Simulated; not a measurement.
# CH8OSn (built from SMILES C.[OH][SnH3]): a barrier at many levels of theory

How high is the barrier of this step (Sn1–C7 formed, O2–H6 formed, Sn1–O2 broken, H6–C7 broken), and how far do cheaper methods land from CCSD(T)?

Program: an electronic-structure code, Gaussian basis. Level of theory: single points in def2-TZVPP on PBE0-D4/def2-TZVP structures. These are calculated values, not measurements.

Levels: SPW92, PBE-D4, BLYP-D4, r2SCAN-D4, B97M-V, PBE0-D4, B3LYP-D4, r2SCAN0-D4, BHLYP-D4, CAM-B3LYP-D4, wB97X-V, wB97M-V, B2PLYP, PBE-QIDH, RPA on PBE, Hartree-Fock, MP2, CCSD, CCSD(T). The reference is CCSD(T) at the basis limit, from triple and quadruple zeta. Zero-point energies come from PBE0-D4 vibrations.

Correlated methods freeze the cores. Filled d shells of the heavier atoms are correlated. Core potentials replace the inner electrons past krypton, and spin-orbit coupling is left out. B3LYP uses VWN-RPA correlation. B2PLYP carries no dispersion term here.

80 further runs of the same task are left out: 80 set aside as unsound or not needed.

## Step 1: Start, saddle and end, as given

Charge 0, multiplicity 1. The folders r, ts and p hold the start, the saddle and the end; their coordinates stand in the first inputs.

```
  pair  r (Å)  ts (Å)  p (Å)
Sn1–C7  3.895   2.521  2.134
 O2–H6  2.611   1.164  0.960
Sn1–O2  1.972   2.198  3.272
 H6–C7  1.090   1.461  3.956
```

## Step 2: SPW92/def2-TZVPP

The input, r/in.yaml:

```yaml
crystal:
  periodic: [false, false, false]
  atoms:
    - {symbol: Sn, position_ang: [-0.785414, 1.533596, 0.673181]}
    - {symbol: O, position_ang: [-0.381387, -0.017628, 1.821813]}
    - {symbol: H, position_ang: [-1.858612, 0.898102, -0.478207]}
    - {symbol: H, position_ang: [-1.500945, 2.740959, 1.649632]}
    - {symbol: H, position_ang: [0.674047, 2.091682, -0.017396]}
    - {symbol: H, position_ang: [0.527705, -1.425564, -0.180364]}
    - {symbol: C, position_ang: [0.742876, -1.490993, -1.247352]}
    - {symbol: H, position_ang: [0.134248, 0.211626, 2.597707]}
    - {symbol: H, position_ang: [1.302104, -2.403671, -1.452595]}
    - {symbol: H, position_ang: [1.336661, -0.630426, -1.557483]}
    - {symbol: H, position_ang: [-0.191385, -1.507786, -1.808837]}
basis:
  gaussian: {orbitals: def2-TZVPP}
hamiltonian: {xc: lda}
```

The input, ts/in.yaml:

```yaml
crystal:
  periodic: [false, false, false]
  atoms:
    - {symbol: Sn, position_ang: [-0.530551, 1.135728, 0.133053]}
    - {symbol: O, position_ang: [-0.136380, -0.474724, 1.575318]}
    - {symbol: H, position_ang: [-1.572904, 1.065015, -1.223480]}
    - {symbol: H, position_ang: [-1.435421, 1.905994, 1.377876]}
    - {symbol: H, position_ang: [0.916210, 2.006992, -0.108931]}
    - {symbol: H, position_ang: [0.266613, -0.832631, 0.544029]}
    - {symbol: C, position_ang: [0.410394, -0.960101, -0.903976]}
    - {symbol: H, position_ang: [0.503531, -0.342680, 2.284234]}
    - {symbol: H, position_ang: [1.132494, -1.753480, -0.668693]}
    - {symbol: H, position_ang: [0.904230, -0.321916, -1.640224]}
    - {symbol: H, position_ang: [-0.458315, -1.428297, -1.369106]}
basis:
  gaussian: {orbitals: def2-TZVPP}
hamiltonian: {xc: lda}
```

The input, p/in.yaml:

```yaml
crystal:
  periodic: [false, false, false]
  atoms:
    - {symbol: Sn, position_ang: [-0.552825, 1.019582, -0.401155]}
    - {symbol: O, position_ang: [0.684995, -0.833269, 1.994827]}
    - {symbol: H, position_ang: [-1.240002, 2.101040, -1.544626]}
    - {symbol: H, position_ang: [-1.773149, 0.645544, 0.739613]}
    - {symbol: H, position_ang: [0.713736, 1.856481, 0.389948]}
    - {symbol: H, position_ang: [-0.098291, -0.818413, 2.550354]}
    - {symbol: C, position_ang: [0.158628, -0.728498, -1.396660]}
    - {symbol: H, position_ang: [1.264630, -0.159861, 2.359397]}
    - {symbol: H, position_ang: [0.588883, -1.397571, -0.653117]}
    - {symbol: H, position_ang: [0.917795, -0.457354, -2.130467]}
    - {symbol: H, position_ang: [-0.664499, -1.227782, -1.908014]}
basis:
  gaussian: {orbitals: def2-TZVPP}
hamiltonian: {xc: lda}
```

Each run has its own folder and the same command.

On the command line:

```
> dft run in.yaml --threads 4 --pin off --events-out ev --progress --plain --max-ram 9574MiB
```

After this run come: PBE-D4/def2-TZVPP; BLYP-D4/def2-TZVPP; r2SCAN-D4/def2-TZVPP; B97M-V/def2-TZVPP; PBE0-D4/def2-TZVPP; B3LYP-D4/def2-TZVPP; r2SCAN0-D4/def2-TZVPP; BHLYP-D4/def2-TZVPP; CAM-B3LYP-D4/def2-TZVPP; wB97X-V/def2-TZVPP; wB97M-V/def2-TZVPP; B2PLYP/def2-TZVPP; PBE-QIDH/def2-TZVPP; RPA on PBE/def2-TZVPP; CCSD(T)/def2-TZVPP; MP2/def2-QZVPP; SPW92/def2-SVP; PBE-D4/def2-SVP; PBE0-D4/def2-SVP; wB97M-V/def2-SVP; CCSD(T)/def2-SVP; Vibrations of the start structure; Vibrations of the end structure.

Before running it: what results should come out? Wanted: barrier, CCSD(T)/CBS; reverse barrier, CCSD(T)/CBS; step energy, CCSD(T)/CBS; barrier with zero-point energy; step energy with zero-point energy; imaginary mode at the saddle; largest T1 diagnostic.

The runs gave:

```
                          quantity         value
              barrier, CCSD(T)/CBS  211.3 kJ/mol
      reverse barrier, CCSD(T)/CBS  182.7 kJ/mol
          step energy, CCSD(T)/CBS  +28.7 kJ/mol
    barrier with zero-point energy  203.3 kJ/mol
step energy with zero-point energy  +29.6 kJ/mol
      imaginary mode at the saddle    1259i cm⁻¹
             largest T1 diagnostic         0.014
```

What this shows: Among the functionals B3LYP-D4 lands nearest to CCSD(T)/CBS (-0.2 kJ/mol) and SPW92 farthest (-66.7 kJ/mol). By rung, the mean size of the error is: LDA 66.7, GGA 21.8, meta-GGA 9.0, hybrid 10.3, range-separated hybrid 4.3, double hybrid 4.3 kJ/mol. PBE-D4 gives a barrier 31.5 kJ/mol too low, outside chemical accuracy (1 kcal/mol, 4.2 kJ/mol). The barrier rises with the share of exact exchange, from BLYP-D4 through B3LYP-D4 to BHLYP-D4 (-12.0, -0.2, +19.1 kJ/mol). Hartree-Fock, with no correlation, is off by +71.5 kJ/mol. Zero-point motion lowers the barrier by 8.0 kJ/mol.

Run times: 151 of the runs behind this (inputs of 3 to 11 atoms) took 0.25 s to 5.3 min of wall time each (median 3.7 s), on 4 threads of Intel Xeon at 2.5 GHz. Among them: PBE-D4/def2-SVP (3 runs, 11 atoms), 1.1 to 2.1 s each; PBE0-D4/def2-SVP (5 runs, 11 atoms), 1.2 s to 4.5 min each; r2SCAN-D4/def2-TZVPP (7 runs, 3 to 11 atoms), 0.66 to 6.5 s each; wB97X-V/def2-TZVPP (7 runs, 3 to 11 atoms), 0.76 to 13 s each; CCSD(T)/def2-SVP (3 runs, 11 atoms), 6.5 to 12 s each; PBE0-D4/def2-TZVP (2 runs, 11 atoms), 2.6 to 4.8 min each. The times give a sense of scale, and aren't a controlled comparison. The hosts were shared, and the program was a development build.
